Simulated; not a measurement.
# GaB12: what a guessed cell relaxes into, part 2 of 2

Aim: relax a trial structure of GaB12 and see where it ends.

DFT PBE, scalar-relativistic, plane waves, PAW. Earlier steps stand in the parts before.

**3. Final relaxation**

The input, input.yaml:

```yaml
crystal:
  lattice:
    - [0.0, 3.71557471, 3.71557471]
    - [3.71557471, 0.0, 3.71557471]
    - [3.71557471, 3.71557471, 0.0]
  atoms:
    - { symbol: Ga, position: [0.0, 0.0, 0.0] }
    - { symbol: B, position: [0.5, 0.16072418, 0.5] }
    - { symbol: B, position: [0.5, 0.83927582, 0.5] }
    - { symbol: B, position: [0.83927582, 0.5, 0.5] }
    - { symbol: B, position: [0.5, 0.83927582, 0.16072418] }
    - { symbol: B, position: [0.16072418, 0.5, 0.83927582] }
    - { symbol: B, position: [0.83927582, 0.5, 0.16072418] }
    - { symbol: B, position: [0.5, 0.5, 0.83927582] }
    - { symbol: B, position: [0.16072418, 0.83927582, 0.5] }
    - { symbol: B, position: [0.5, 0.16072418, 0.83927582] }
    - { symbol: B, position: [0.5, 0.5, 0.16072418] }
    - { symbol: B, position: [0.83927582, 0.16072418, 0.5] }
    - { symbol: B, position: [0.16072418, 0.5, 0.5] }
basis:
  ecutwfc: 420
kpoints:
  mp_grid: { grid: [10, 10, 10] }
hamiltonian:
  xc: pbe
scf:
  occupations: { method: gaussian, width: 0.1 }
output:
  forces: true
  stress: true
  eigenvalues: true
  write_density: true
  write_potential: true
  elf: true
  volumetric_format: npy
relax:
  adjacent_minimum: "off"
  f_tol: 0.01
  max_steps: 80
  cell: { stress_tol: 0.05 }
```

Command:

```bash
$ dft run input.yaml --threads 1 --pin off --max-ram 2560MiB --backend cpu --events-out ev --progress --plain --runs-dir out
```

What it wrote:

```text
Warning: RAYON_NUM_THREADS=1 ignored (pool sized by the plan → 1); use --threads N
Engine: dft, aarch64-unknown-linux-gnu
Pseudopotentials: kind: paw
Pseudopotential: Ga, paw, valence charge 13, recommended cutoff 420 eV (normal), Ga.paw
Pseudopotential: B, paw, valence charge 3, recommended cutoff 420 eV (normal), B.paw
Functional definition: PBE
  parameter kappa = 0.804
  parameter beta = 0.06672455060314922
  exchange = pbe_x(kappa = kappa, mu = beta*pi^2/3)
  correlation = pbe_c(beta = beta)
Crystal: 13 atoms, lattice volume = 102.591 Å³
Basis set: ecut = 420 eV, 1989 PW (Γ), exchange–correlation on 72×72×72 points (8 copies of the dense FFT grid, shifted against one another)
Bands: 38, of which v1, the nominal top of the filled ones, is band 25 counted from 1 (24 counted from 0)
Symmetry: 48 space group operations
Space group: Fm-3m (ITA 225), of the structure as read, at distance tolerance 4.7e-5 Å
k-points: 47 of 1000
Non-local potential: Ga, projectors of the file, l = 0: 2, l = 1: 2, l = 2: 3, l = 3: 1
Non-local potential: B, projectors of the file, l = 0: 2, l = 1: 2, l = 2: 1
PAW form: soft (Blöchl's): semilocal exchange-correlation on the pseudo side does not see the compensation charge
PAW one-centre angular grid: Ga, 590 points (default); XC on 64 Gauss nodes
PAW one-centre angular grid: B, 110 points (default); XC on 64 Gauss nodes
Initial density: superposition of atomic densities (neutral atoms: chi_scale 0, normalization atom), corrected by the library's trained network
Initial wavefunctions: pseudopotential atomic-orbital guess
Functional: x = pbe(κ = 0.804, μ = 0.2195149727645171), c = pbe(β = 0.06672455060314922)
SCF iter   1: F=—  HF=-5650.969902 eV  |F-HF|=—  |Δ(HF+E_count)|=         —  Δρ=6.21e-3  dr2=5.95e-2  ethr=1.77e-3  ⟨swp⟩=5.8  Hψ=7826  notcnv=0  defer=41
preconditioner: auto → Kerker (q_TF=auto, 2.412 Å⁻¹)  [metal: Δε(μ)=0.022 eV  Ē_g=12.858 eV  σ=0.100 eV  W_gap=0.13  n_scr=26 (ndim 8)  ℏωp=25.7 eV  f_vac=0.000  D(μ)=1.85/eV (n_scr^D=14)]
SCF iter   2: F=—  HF=-5650.958658 eV  |F-HF|=—  |Δ(HF+E_count)|=   1.12e-2  Δρ=3.73e-3  dr2=2.26e-2  ethr=1.22e-4  ⟨swp⟩=1.0  Hψ=2162  notcnv=0  defer=65
SCF iter   3: F=—  HF=-5650.952651 eV  |F-HF|=—  |Δ(HF+E_count)|=   6.01e-3  Δρ=1.14e-3  dr2=1.54e-3  ethr=4.62e-5  ⟨swp⟩=2.0  Hψ=2607  notcnv=0  defer=65
SCF iter   4: F=—  HF=-5650.951745 eV  |F-HF|=—  |Δ(HF+E_count)|=   9.06e-4  Δρ=3.61e-4  dr2=1.45e-4  ethr=3.14e-6  ⟨swp⟩=2.0  Hψ=2586  notcnv=0  defer=65
SCF iter   5: F=—  HF=-5650.951709 eV  |F-HF|=—  |Δ(HF+E_count)|=   3.59e-5  Δρ=1.08e-4  dr2=2.01e-5  ethr=2.97e-7  ⟨swp⟩=2.4  Hψ=2616  notcnv=0  defer=65
SCF iter   6: F=—  HF=-5650.951726 eV  |F-HF|=—  |Δ(HF+E_count)|=   1.68e-5  Δρ=2.93e-5  dr2=1.05e-6  ethr=4.10e-8  ⟨swp⟩=2.0  Hψ=2690  notcnv=0  defer=70
SCF iter   7: F=-5650.951726 eV  HF=-5650.951726 eV  |F-HF|=1.27e-8  |Δ(HF+E_count)|=   4.40e-7  Δρ=7.10e-6  dr2=9.17e-8  ethr=2.04e-10  ⟨swp⟩=12.0  Hψ=12637  notcnv=0
SCF 1 converged in 7 iterations: F = -5650.951726 eV  dr2 = 9.17e-8
relax step   1: F+E_penalty+E_count = -5650.95172637 eV  Δ(F+E_penalty+E_count) = +0.000e0 eV  max|allowed force component| = 2.701e-1 eV/Å  Δτ_max = 0.0000 Å  P = +4.231 GPa  Ω = 102.591 Å³  (7 SCF iters, dr2 threshold 1.00e-7 eV, accepted)
Crystal: 13 atoms, lattice volume = 104.041 Å³
Basis set: ecut = 420 eV, 2085 PW (Γ), exchange–correlation on 72×72×72 points (8 copies of the dense FFT grid, shifted against one another)
Initial density: handed on by an earlier stage of this run
Initial wavefunctions: those handed on with the density
iter 1 solved again at ethr=2.41e-5 eV; its pass at ethr=3.10e-3 eV (dr2=1.18e-2 eV) is discarded
SCF iter   1: F=—  HF=-5650.996317 eV  |F-HF|=—  |Δ(HF+E_count)|=         —  Δρ=3.03e-3  dr2=1.19e-2  ethr=2.41e-5  ⟨swp⟩=1.8  Hψ=6835  notcnv=0
preconditioner: auto → Kerker (q_TF=auto, 2.407 Å⁻¹)  [metal: Δε(μ)=0.033 eV  Ē_g=12.829 eV  σ=0.100 eV  W_gap=0.18  n_scr=26 (ndim 8)  ℏωp=25.5 eV  f_vac=0.000  D(μ)=1.53/eV (n_scr^D=8)]
SCF iter   2: F=—  HF=-5650.993539 eV  |F-HF|=—  |Δ(HF+E_count)|=   2.78e-3  Δρ=1.75e-3  dr2=4.17e-3  ethr=2.41e-5  ⟨swp⟩=1.0  Hψ=1786  notcnv=0
SCF iter   3: F=—  HF=-5650.992177 eV  |F-HF|=—  |Δ(HF+E_count)|=   1.36e-3  Δρ=3.37e-4  dr2=1.10e-4  ethr=8.52e-6  ⟨swp⟩=2.9  Hψ=2923  notcnv=0
SCF iter   4: F=—  HF=-5650.992161 eV  |F-HF|=—  |Δ(HF+E_count)|=   1.61e-5  Δρ=1.24e-4  dr2=1.86e-5  ethr=2.25e-7  ⟨swp⟩=2.2  Hψ=2782  notcnv=0
SCF iter   5: F=—  HF=-5650.992166 eV  |F-HF|=—  |Δ(HF+E_count)|=   4.33e-6  Δρ=3.05e-5  dr2=1.45e-6  ethr=3.79e-8  ⟨swp⟩=2.0  Hψ=2885  notcnv=0
SCF iter   6: F=-5650.992167 eV  HF=-5650.992167 eV  |F-HF|=5.69e-8  |Δ(HF+E_count)|=   1.09e-6  Δρ=7.27e-6  dr2=8.97e-8  ethr=2.65e-9  ⟨swp⟩=10.3  Hψ=12549  notcnv=0
SCF 2 converged in 6 iterations: F = -5650.992167 eV  dr2 = 8.97e-8
relax step   2: F+E_penalty+E_count = -5650.99216684 eV  Δ(F+E_penalty+E_count) = -4.044e-2 eV  max|allowed force component| = 1.120e-1 eV/Å  Δτ_max = 0.0055 Å  P = +1.457 GPa  Ω = 104.041 Å³  energy of the carried Pulay correction = -3.045e-3 eV  (6 SCF iters, dr2 threshold 1.30e-6 eV, accepted)
Crystal: 13 atoms, lattice volume = 104.854 Å³
iter 1 solved again at ethr=7.80e-6 eV; its pass at ethr=3.10e-3 eV (dr2=3.82e-3 eV) is discarded
SCF iter   1: F=—  HF=-5650.999359 eV  |F-HF|=—  |Δ(HF+E_count)|=         —  Δρ=1.78e-3  dr2=3.87e-3  ethr=7.80e-6  ⟨swp⟩=2.0  Hψ=7389  notcnv=0
preconditioner: auto → Kerker (q_TF=auto, 2.403 Å⁻¹)  [metal: Δε(μ)=0.077 eV  Ē_g=12.779 eV  σ=0.100 eV  W_gap=0.39  n_scr=26 (ndim 8)  ℏωp=25.4 eV  f_vac=0.000  D(μ)=1.49/eV (n_scr^D=8)]
SCF iter   2: F=—  HF=-5650.998461 eV  |F-HF|=—  |Δ(HF+E_count)|=   8.98e-4  Δρ=1.03e-3  dr2=1.37e-3  ethr=7.80e-6  ⟨swp⟩=1.0  Hψ=1786  notcnv=0
SCF iter   3: F=—  HF=-5650.998024 eV  |F-HF|=—  |Δ(HF+E_count)|=   4.37e-4  Δρ=1.85e-4  dr2=3.05e-5  ethr=2.79e-6  ⟨swp⟩=2.7  Hψ=2876  notcnv=0
SCF iter   4: F=—  HF=-5650.998036 eV  |F-HF|=—  |Δ(HF+E_count)|=   1.19e-5  Δρ=7.27e-5  dr2=6.26e-6  ethr=6.22e-8  ⟨swp⟩=2.0  Hψ=2641  notcnv=0
SCF iter   5: F=-5650.998038 eV  HF=-5650.998038 eV  |F-HF|=1.72e-7  |Δ(HF+E_count)|=   2.05e-6  Δρ=1.75e-5  dr2=5.14e-7  ethr=2.65e-9  ⟨swp⟩=10.3  Hψ=14605  notcnv=0
SCF 3 converged in 5 iterations: F = -5650.998038 eV  dr2 = 5.14e-7
relax step   3: F+E_penalty+E_count = -5650.99803779 eV  Δ(F+E_penalty+E_count) = -5.871e-3 eV  max|allowed force component| = 1.062e-2 eV/Å  Δτ_max = 0.0037 Å  P = -0.001 GPa  Ω = 104.854 Å³  energy of the carried Pulay correction = -4.734e-3 eV  (5 SCF iters, dr2 threshold 1.30e-6 eV, accepted)
[... 9 lines left out ...]
relax step   4: F+E_penalty+E_count = -5650.99806798 eV  Δ(F+E_penalty+E_count) = -3.019e-5 eV  max|allowed force component| = 4.945e-4 eV/Å  Δτ_max = 0.0004 Å  P = +0.006 GPa  Ω = 104.856 Å³  energy of the carried Pulay correction = -4.738e-3 eV  (5 SCF iters, dr2 threshold 7.04e-9 eV, accepted)
[... 9 lines left out ...]
relax step   5: F+E_penalty+E_count = -5651.00311962 eV  Δ(F+E_penalty+E_count) = -5.052e-3 eV  max|allowed force component| = 1.260e-4 eV/Å  Δτ_max = 0.0000 Å  P = +0.055 GPa  Ω = 104.856 Å³  stress off target by 5.54e-2 GPa  SCF on the basis re-selected at this cell (its energy is not comparable with the rows above)  (5 SCF iters)
[... 9 lines left out ...]
relax step   6: F+E_penalty+E_count = -5651.00306441 eV  Δ(F+E_penalty+E_count) = +5.522e-5 eV  max|allowed force component| = 1.417e-5 eV/Å  Δτ_max = 0.0000 Å  P = -0.001 GPa  Ω = 104.886 Å³  energy of the carried Pulay correction = -6.030e-5 eV  (4 SCF iters, dr2 threshold 7.68e-9 eV, accepted)
iter 1 solved again at ethr=1.85e-7 eV; its pass at ethr=3.10e-3 eV (dr2=9.07e-5 eV) is discarded
SCF iter   1: F=—  HF=-5651.003069 eV  |F-HF|=—  |Δ(HF+E_count)|=         —  Δρ=2.28e-6  dr2=4.84e-9  ethr=1.85e-7  ⟨swp⟩=3.0  Hψ=12222  notcnv=0
eigensolver tolerance schedule: the retry pair's looser diagonalisation over-reported the residual by 18727.82 of it (diagonalisation noise at an unbounded share of the residual, at the tolerance the schedule requests for it); recorded, not acted on — ethr = c·dr2/N_el stays at c = 1.0e-1
SCF iter   2: F=—  HF=-5651.003095 eV  |F-HF|=—  |Δ(HF+E_count)|=   2.63e-5  Δρ=1.58e-6  dr2=3.19e-9  ethr=9.88e-12  ⟨swp⟩=2.9  Hψ=3471  notcnv=0
SCF iter   3: F=—  HF=-5651.003095 eV  |F-HF|=—  |Δ(HF+E_count)|=   1.07e-9  Δρ=8.23e-7  dr2=1.09e-9  ethr=6.51e-12  ⟨swp⟩=2.2  Hψ=2799  notcnv=0
SCF iter   4: F=-5651.003095 eV  HF=-5651.003095 eV  |F-HF|=7.28e-12  |Δ(HF+E_count)|=  6.69e-10  Δρ=1.62e-7  dr2=4.06e-11  ethr=1.00e-12  ⟨swp⟩=5.4  Hψ=9012  notcnv=0
SCF 7 converged in 4 iterations: F = -5651.003095 eV  dr2 = 4.06e-11
relax step   7: F+E_penalty+E_count = -5651.00309497 eV  Δ(F+E_penalty+E_count) = -3.056e-5 eV  max|allowed force component| = 3.635e-5 eV/Å  Δτ_max = 0.0000 Å  P = -0.001 GPa  Ω = 104.886 Å³  stress off target by 5.04e-4 GPa  SCF on the basis re-selected at this cell (its energy is not comparable with the rows above)  (4 SCF iters)
basis re-selected at this cell: Δ(F+E_penalty+E_count) = -3.056e-5 eV, ΔP = +0.000 GPa vs the last step (what re-selecting the basis moved, of the pressure what is left beyond the Pulay correction that the steps carried, after the strain that the cell walked since its last selection, with what the two solves' SCF thresholds leave and, on support functions, any second-order correction that the steps lacked; it is no measure of the basis error at this ecutwfc). This SCF's stress stands 5.04e-4 GPa from its target on what of the cell is left free (relax.cell.stress_tol is 5.00e-2 GPa) and its largest allowed force component is 3.63e-5 eV/Å (relax.f_tol is 1.00e-2 eV/Å): within both
SCF converged after 4 iterations
Free energy (F): -5651.003095 eV
Harris-Foulkes:  -5651.003095 eV  (|F-HF|=7.28e-12)
Internal energy: -5650.995542 eV  (E = F + TS)
E sigma→0 (E₀):  -5650.999318 eV
Entropy (-TS):   -0.007553 eV (-0.581 meV/atom)
Fermi energy:    9.354187 eV
--- Per-component energies (eV) ---
  E_band       = 74.370313
  E_kinetic    = 697.260396
  E_local      = -2241.840145  (includes V_loc(G=0)·N_el)
  E_nonlocal   = 565.796555
  E_hartree    = 1004.694795
  E_xc         = -454.311676
  E_vxc        = -514.896193  (∫ρ·V_xc dr)
  E_paw        = -2930.836427  (= ΣΔE_a)
  E_vpaw       = -441.339843  (= ΣTr[D̂ρ^β])
  E_aug_tail   = -0.000124  (compensation charges beyond the density's cutoff)
  E_ewald      = -2291.758916
  E_smearing   = -0.007553  (= −TS)
  E_closure    = -0.000000  (closes the sum)
  Σ components = -5651.003095   (vs F -5651.003095, Δ=0.00e0)
--- Forces (eV/Å), atoms counted from 1 ---
  atom   1  Ga     0.00000000     0.00000000     0.00000000
  atom   2  B      0.00003635     0.00000000     0.00003635
  atom   3  B     -0.00003635     0.00000000    -0.00003635
  atom   4  B      0.00000000    -0.00003635    -0.00003635
  atom   5  B      0.00000000     0.00003635    -0.00003635
  atom   6  B     -0.00003635     0.00000000     0.00003635
  atom   7  B      0.00003635    -0.00000000    -0.00003635
  atom   8  B     -0.00003635    -0.00003635    -0.00000000
  atom   9  B     -0.00003635     0.00003635     0.00000000
  atom  10  B     -0.00000000    -0.00003635     0.00003635
  atom  11  B      0.00003635     0.00003635     0.00000000
  atom  12  B      0.00003635    -0.00003635    -0.00000000
  atom  13  B      0.00000000     0.00003635     0.00003635
  max |Σ_I F_I| component: 1.19e-17 eV/Å
--- Stress (GPa, compression-positive) ---
       -0.000504       0.000000       0.000000
        0.000000      -0.000504       0.000000
        0.000000       0.000000      -0.000504
  P = ⅓ Tr σ = -0.0005 GPa (-0.005 kbar)
--- Band table (eV; the first three rows and the last of 47) ---
  k-point 0: bands = ["-5.7221", "-5.5537", "-5.5537", "-5.5430", "-5.5430", "-5.5430", "-0.5590", "-0.5590", "-0.5590", "1.0264", "1.3023", "1.3023", "1.3023", "2.4761", "3.0546", "3.0546", "4.2521", "4.2521", "4.2521", "6.8155", "8.2460", "8.2460", "8.2460", "8.7505", "8.7505", "12.5724", "12.5724", "12.5724", "13.9142", "13.9142", "13.9142", "14.6709", "14.6709", "14.6709", "17.9709", "17.9709", "18.6199", "18.6199"]
  k-point 1: bands = ["-5.6693", "-5.5541", "-5.5541", "-5.5431", "-5.5424", "-5.5424", "-0.9602", "-0.5931", "-0.5931", "1.0574", "1.3860", "1.3860", "1.4850", "2.7773", "2.8099", "2.8099", "4.1137", "4.6620", "4.6620", "7.1268", "8.0392", "8.0392", "8.0434", "8.5969", "8.5969", "12.5570", "12.7228", "12.7228", "13.9341", "13.9341", "13.9638", "14.5971", "14.5971", "14.6869", "17.8443", "17.9859", "17.9859", "18.4042"]
  k-point 2: bands = ["-5.5556", "-5.5556", "-5.5475", "-5.5407", "-5.5407", "-5.5110", "-1.6875", "-0.6674", "-0.6674", "0.7967", "1.5073", "1.5073", "2.1860", "2.5883", "2.5883", "3.1819", "4.0880", "5.4696", "5.4696", "7.3005", "7.3005", "7.3833", "7.9811", "8.5070", "8.5070", "12.5177", "12.8073", "12.8073", "13.5348", "13.5348", "14.0502", "14.7272", "15.0080", "15.0080", "16.4739", "17.8526", "17.8526", "17.8630"]
  k-point 46: bands = ["-5.6036", "-5.5542", "-5.5441", "-5.5388", "-5.5322", "-4.4679", "-2.6026", "-2.2443", "-2.0093", "0.9824", "1.1543", "2.1180", "2.4214", "3.7127", "5.0377", "5.1267", "5.2083", "5.3130", "6.2971", "6.5508", "6.9777", "7.1740", "7.2693", "7.2808", "9.5750", "9.5795", "10.6921", "11.7469", "12.6658", "14.4931", "14.5370", "14.8859", "14.9910", "15.5365", "15.5772", "16.0195", "16.5277", "17.8959"]
--- Relaxed structure (5 steps of the walk, 5 accepted, 2 SCFs on fresh bases) ---
  F+E_penalty+E_count = -5651.00309497 eV   max|allowed force component| = 3.635e-5 eV/Å   (the final SCF, on the basis selected at the relaxed cell)
  cell:  # Å, volume = 104.8861 Å³
    - [1.3370375603338937e-34, 3.743081579263863, 3.743081579263863]
    - [3.743081579263863, 2.2409187485074878e-34, 3.743081579263863]
    - [3.743081579263863, 3.743081579263863, 1.022806368517274e-34]
  atoms:
    - { symbol: Ga, position: [-1.2121771617057178e-19, 4.04117507291259e-20, 1.3476428915310566e-20] }
    - { symbol: B, position: [0.5, 0.16256329403126313, 0.5] }
    - { symbol: B, position: [0.5, 0.8374367059687371, 0.5] }
    - { symbol: B, position: [0.8374367059687371, 0.5, 0.5] }
    - { symbol: B, position: [0.5000000000000001, 0.837436705968737, 0.16256329403126302] }
    - { symbol: B, position: [0.16256329403126302, 0.5000000000000001, 0.837436705968737] }
    - { symbol: B, position: [0.837436705968737, 0.5000000000000001, 0.16256329403126302] }
    - { symbol: B, position: [0.5, 0.5, 0.8374367059687371] }
    - { symbol: B, position: [0.16256329403126302, 0.837436705968737, 0.5] }
    - { symbol: B, position: [0.5000000000000001, 0.16256329403126302, 0.837436705968737] }
    - { symbol: B, position: [0.5, 0.5, 0.16256329403126313] }
    - { symbol: B, position: [0.837436705968737, 0.16256329403126302, 0.5] }
    - { symbol: B, position: [0.16256329403126313, 0.5, 0.5] }
```

Run time: 2.8 min. Hardware: 1 thread of Arm Neoverse N1, shared host; peak memory 0.46 GiB.

Step by step:

```
step  E - E(step 1) (eV/cell)  largest force component (eV/Å)  pressure (GPa)  volume (Å³)
   1                   0.0000                          0.2701            4.23       102.59
   2                  -0.0404                          0.1120            1.46       104.04
   3                  -0.0463                          0.0106            0.00       104.85
   4                  -0.0463                          0.0005            0.01       104.86
   5                  -0.0514                          0.0001            0.06       104.86
   6                  -0.0513                          0.0000            0.00       104.89
   7                  -0.0514                          0.0000            0.00       104.89
```

Step 1 is the start. Steps 5, 7 each repeat the geometry before them on a plane-wave basis chosen anew, so the energy can jump there without any move.

|  | before | after | change |
| --- | --- | --- | --- |
| a (Å) | 5.255 | 5.294 | +0.7 % |
| b (Å) | 5.255 | 5.294 | +0.7 % |
| c (Å) | 5.255 | 5.294 | +0.7 % |
| volume (Å³/atom) | 7.89 | 8.07 | +2.2 % |
| shortest distance (Å) | 1.689 | 1.721 | +1.9 % |
| space group (0.01 Å) | Fm-3m | Fm-3m | same |

Forces and stress were held to the start's 48 operations: a distortion of lower symmetry was not tested.

Density in a lattice plane of the grid's cell (edges 5.29 and 5.29 Å, at 0.500 of the third edge), which holds B.

Ten even steps from '0' (0.09 e/Å³) to '9' (0.97 e/Å³):
```
899754334578996421001246
688656656666787421000023
366435777764356521000001
245545777776446532000001
235777665556667753210001
235677654334567765321111
345677542212235677644333
666777532100112467766665
887556642100001246755788
998535653100000135653589
888755764210000124665578
656666776421100123577766
333344677653221224577654
211112356776543345677653
210001235776665556677753
210000023564467777754554
310000012565346777753466
632000012478766665665688
864210012469987543345799
997432223479997432223479
```
Columns run along the first of these edges and rows up along the second, over one cell in 24 and 20 even steps from the bottom left corner. Atoms in the plane (fractional): B at (0.84, 0.50), B at (0.16, 0.84), B at (0.84, 0.16), B at (0.50, 0.84), B at (0.50, 0.16), B at (0.16, 0.50).

ELF in the same plane.

Ten even steps from ' ' (0.01) to '@' (0.97):
```
@@@@%%++==++****++++++##%%@@@@%%**--::::--++%%@@
%%##++::..--**####++::..--**####**--..  ..::++##
**++::    ..++%%%%##--    ..--++++--..      ::==
==++--..    --**%%%%++::    ::==++==::..    ..::
==++****==::::==**##**==::::==**##++==::......::
==++##%%%%**++============++**%%%%##**==========
**++**##%%%%**==--::::::--==**##%%%%**++++**####
%%++----++##**++--....  ..::==**####++----**%%@@
@@##--  ..--++==--..        ..--++++::    ==%%@@
@@@@**..    ::==--::          ::--==::    ..**@@
@@@@%%==    ::++++--..        ..--==++--..  --##
%%@@%%**----++####**==::..  ....--++**##++----++
**####**++++**%%%%##**==--::::::--==**%%%%##**++
============**##%%%%**++============++**%%%%##++
==::......::==++##**==::::==**##**==::::==****++
==::..    ..::==++==::    ::++%%%%**--    ..--++
**==::      ..--++++--..    --##%%%%++..    ::++
%%##++::..  ..--**####**--..::++####**--..::++##
@@@@%%++--::::--**%%@@@@%%##++++++****++==++%%@@
@@@@@@##++======++##%%@@@@@@%%##++======++##@@@@
```
Columns run along the first of these edges and rows up along the second, over one cell in 24 and 20 even steps from the bottom left corner. Atoms in the plane (fractional): B at (0.84, 0.50), B at (0.16, 0.84), B at (0.84, 0.16), B at (0.50, 0.84), B at (0.50, 0.16), B at (0.16, 0.50).

Both are smooth fields of the valence electrons: close to the nuclei they are not physical.

The highest ELF values outside the cores: 0.97 on the B–B line, 0.9 Å from B; 0.90 between the atoms, 1.0 Å from B.

**4. Results**

What follows sums up all 2 parts. Changes of volume or cell count from the first structure of part 1.

| quantity | value |
| --- | --- |
| symmetry at the end (tolerance 0.05 Å) | space group Fm-3m (No. 225) |
| conventional cell | a = 7.486 Å, b = 7.486 Å, c = 7.486 Å, α = 90.00°, β = 90.00°, γ = 90.00° |
| volume | 8.07 Å³/atom |
| energy over the elements | +0.23 eV/atom |
| gap on the mesh | none (metal) |

**Reading.** The space group Fm-3m (No. 225) is kept, and the volume per atom grows by 2.2 % from the first guess. The formation energy is positive, so the separate elements lie lower. No finished test with a distortion of lower symmetry is shown, so the end may be a saddle point.
